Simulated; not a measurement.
Run this with the program, Python API and show what comes out.

`deck_ch5fosi.py`
```python
'''Run CH5FOSi from an input written out key by key.'''

import dft

DECK = '''
crystal:
  periodic: [false, false, false]
  atoms:
    - { symbol: F, position_ang: [-1.4529, 0.7409, 0.9146] }
    - { symbol: C, position_ang: [-0.5772, 1.2034, 0.0048] }
    - { symbol: O, position_ang: [-0.2745, 0.1245, -0.8523] }
    - { symbol: Si, position_ang: [0.6308, -1.1511, -0.162] }
    - { symbol: H, position_ang: [-1.0211, 1.9932, -0.6149] }
    - { symbol: H, position_ang: [0.2948, 1.6296, 0.5354] }
    - { symbol: H, position_ang: [1.7387, -0.6473, 0.6232] }
    - { symbol: H, position_ang: [1.0966, -2.034, -1.2403] }
    - { symbol: H, position_ang: [-0.3466, -1.9055, 0.7745] }
basis:
  gaussian: { orbitals: def2-SVP }
hamiltonian:
  xc: b3lyp
'''

session = dft.Session.from_yaml(DECK)
r = session.plan(threads=1).execute().report

print('reference energy %16.6f eV' % r['reference_energy_ev'])
print('total energy     %16.6f eV' % r['free_energy_ev'])
print('occupied orbitals outside the frozen core (up, down):', r['n_occupied'], ' frozen:', r['n_frozen'], ' virtual:', r['n_virtual'])
symbols = ['F', 'C', 'O', 'Si', 'H', 'H', 'H', 'H', 'H']
```

```console
$ python deck_ch5fosi.py
reference energy    -13753.909729 eV
total energy        -13753.909729 eV
occupied orbitals outside the frozen core (up, down): [21, 21]  frozen: 0  virtual: [64, 64]
```

Total energies depend on the basis set; only differences at equal settings carry meaning. The geometry is a force-field or estimated start, not a minimum of this method, and the basis set is short of its limit. b3lyp holds the VWN-RPA fit, as in Gaussian; the form of ORCA and Turbomole is b3lyp5. Wall time of the script: 1.4 s on 1 thread of AMD EPYC 9R14 (Zen 4), on a shared host, peak memory 0.2 GiB.

(Lines on the test bed's own set-up are left out of the output.)
